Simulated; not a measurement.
**Cd (element-swapped structure): how the settings move a single-point run**

Aim: see which settings change the result for Cd (element-swapped structure), by how much, and at what cost.

Program: an electronic-structure code. Level of theory: reference: DFT r2SCAN, plane waves, PAW, scalar-relativistic, no spin polarisation. These are calculated values, not measurements.

**1. The starting structure**

The structure is triclinic, space group P-1 (No. 2). The conventional cell has a = 3.748 Å, b = 3.766 Å, c = 6.114 Å, α = 89.70°, β = 89.66°, γ = 60.35°. Around Cd (site symmetry 1) lie 1 Cd at 2.47 Å.

Coordinates:

```cif
data_structure
_symmetry_space_group_name_H-M 'P 1'
_symmetry_Int_Tables_number 1
_cell_length_a 3.7478
_cell_length_b 3.7659
_cell_length_c 6.1136
_cell_angle_alpha 89.698
_cell_angle_beta 89.663
_cell_angle_gamma 60.352
_cell_volume 74.99
loop_
_atom_site_label
_atom_site_type_symbol
_atom_site_fract_x
_atom_site_fract_y
_atom_site_fract_z
_atom_site_occupancy
Cd1 Cd 0.38527 0.12658 0.18052 1
Cd2 Cd 0.62515 0.72341 0.83992 1
```

**2. The reference run**

The input, input.yaml:

```yaml
crystal:
  lattice:
    - [1.87939131, 3.24250258, 0.01104429]
    - [-1.89745187, 3.25292965, 0.00994198]
    - [0.00179012, 0.01967318, 6.11356861]
  atoms:
    - { symbol: Cd, position: [0.385268, 0.126578, 0.180523] }
    - { symbol: Cd, position: [0.625153, 0.723408, 0.839916] }
kpoints:
  mp_grid: { grid: [6, 6, 3], shift: [0.0, 0.0, 0.0] }
magnetization:
  spin_polarized: false
scf:
  occupations: { method: fermi_dirac, width: 0.0798 }
hamiltonian:
  pseudopotentials: { kind: paw }
  xc: r2scan
basis:
  ecutwfc: 500
output:
  forces: true
  stress: true
  eigenvalues: true
```

The run is started by

```sh
dft run input.yaml --threads 1 --pin off --max-ram 2560MiB --backend cpu --events-out ev --progress --plain --runs-dir out
```

**3. Variant: symmetry.detect false**

input.yaml: that of step 2 with these lines changed.

```diff
@@ -8,2 +8,3 @@
     - { symbol: Cd, position: [0.625153, 0.723408, 0.839916] }
+  symmetry: { detect: false }
 kpoints:
```

**4. Variant: mp_grid.shift [0.5, 0.5, 0.5], eigensolver.kind davidson**

input.yaml: that of step 2 with these lines changed.

```diff
@@ -9,3 +9,3 @@
 kpoints:
-  mp_grid: { grid: [6, 6, 3], shift: [0.0, 0.0, 0.0] }
+  mp_grid: { grid: [6, 6, 3], shift: [0.5, 0.5, 0.5] }
 magnetization:
@@ -14,2 +14,3 @@
   occupations: { method: fermi_dirac, width: 0.0798 }
+  eigensolver: { kind: davidson }
 hamiltonian:
```

**5. Changing settings: mp_grid.grid [2, 2, 1]**

input.yaml: that of step 2 with these lines changed.

```diff
@@ -9,3 +9,3 @@
 kpoints:
-  mp_grid: { grid: [6, 6, 3], shift: [0.0, 0.0, 0.0] }
+  mp_grid: { grid: [2, 2, 1], shift: [0.0, 0.0, 0.0] }
 magnetization:
```

**6. The same system, input altered**

input.yaml: that of step 2 with these lines changed.

```diff
@@ -13,3 +13,4 @@
 scf:
-  occupations: { method: fermi_dirac, width: 0.0798 }
+  occupations: { method: fermi_dirac, width: 1.0 }
+  max_iter: 80
 hamiltonian:
```

(Steps that only read results are left out.)

**Question.** What will these runs give? Wanted: for each run, ending; energy change; pressure; gap; force.

**Answer**, as computed:

| run | ending | energy change | pressure (GPa) | gap (eV) | force (eV/Å) | cycles | time |
| --- | --- | --- | --- | --- | --- | --- | --- |
| reference | converged | 0 | 1.3 | 0.00 | 2.33 | 8 | 14 s |
| 1: symmetry.detect false | converged | 0.0 meV/atom | 1.3 | 0.00 | 2.33 | 8 | 21 s |
| 2: mp_grid.shift [0.5, 0.5, 0.5], eigensolver.kind davidson | converged | -48.5 meV/atom | 0.3 | 0.00 | 2.32 | 7 | 16 s |
| 3: mp_grid.grid [2, 2, 1] | converged | -138.7 meV/atom | -0.7 | 1.15 | 1.66 | 8 | 4.6 s |
| 4: occupations.width 1.0 | converged | -40.7 meV/atom (σ→0) | 1.4 | 0.00 | 2.26 | 7 | 18 s |

Residual by cycle in the longest SCF loop of each run; runs are numbered as in the table. The quantity is the density residual dr2, in eV.

| cycle | reference | run 1 | run 2 | run 3 | run 4 |
| --- | --- | --- | --- | --- | --- |
| 1 | 0.0248 | 0.0248 | 0.0153 | 0.414 | 0.00678 |
| 2 | 0.0108 | 0.0108 | 0.00674 | 0.0911 | 0.00272 |
| 3 | 0.00144 | 0.00144 | 8.8e-4 | 0.0162 | 5.5e-4 |
| 4 | 1.4e-4 | 1.4e-4 | 6.5e-5 | 5.8e-4 | 3.1e-5 |
| 5 | 2.3e-5 | 2.3e-5 | 9.8e-6 | 3.0e-5 | 2.4e-6 |
| 6 | 4.7e-7 | 4.7e-7 | 3.6e-7 | 5.0e-6 | 1.6e-7 |
| 7 | 1.3e-7 | 1.4e-7 | 3.2e-8 | 9.4e-7 | 5.8e-9 |
| 8 | 2.0e-8 | 2.0e-8 | - | 3.2e-8 | - |

**Reading.** Of the variants the dearest is «symmetry.detect false» (21 s), the cheapest «mp_grid.grid [2, 2, 1]» (4.6 s), on a shared host.

The reference has limits of its own: its mesh is coarse for a cell with so small a gap or none; the cell is far from equilibrium (forces up to 2.3 eV/Å), so its values aren't those of the relaxed material; the structure is made up and not relaxed.

Cost: 5 timed runs behind this (inputs of 2 atoms) needed 4.6 to 21 s of wall time each (median 16 s), on one thread (processor not recorded). The program was a development build.
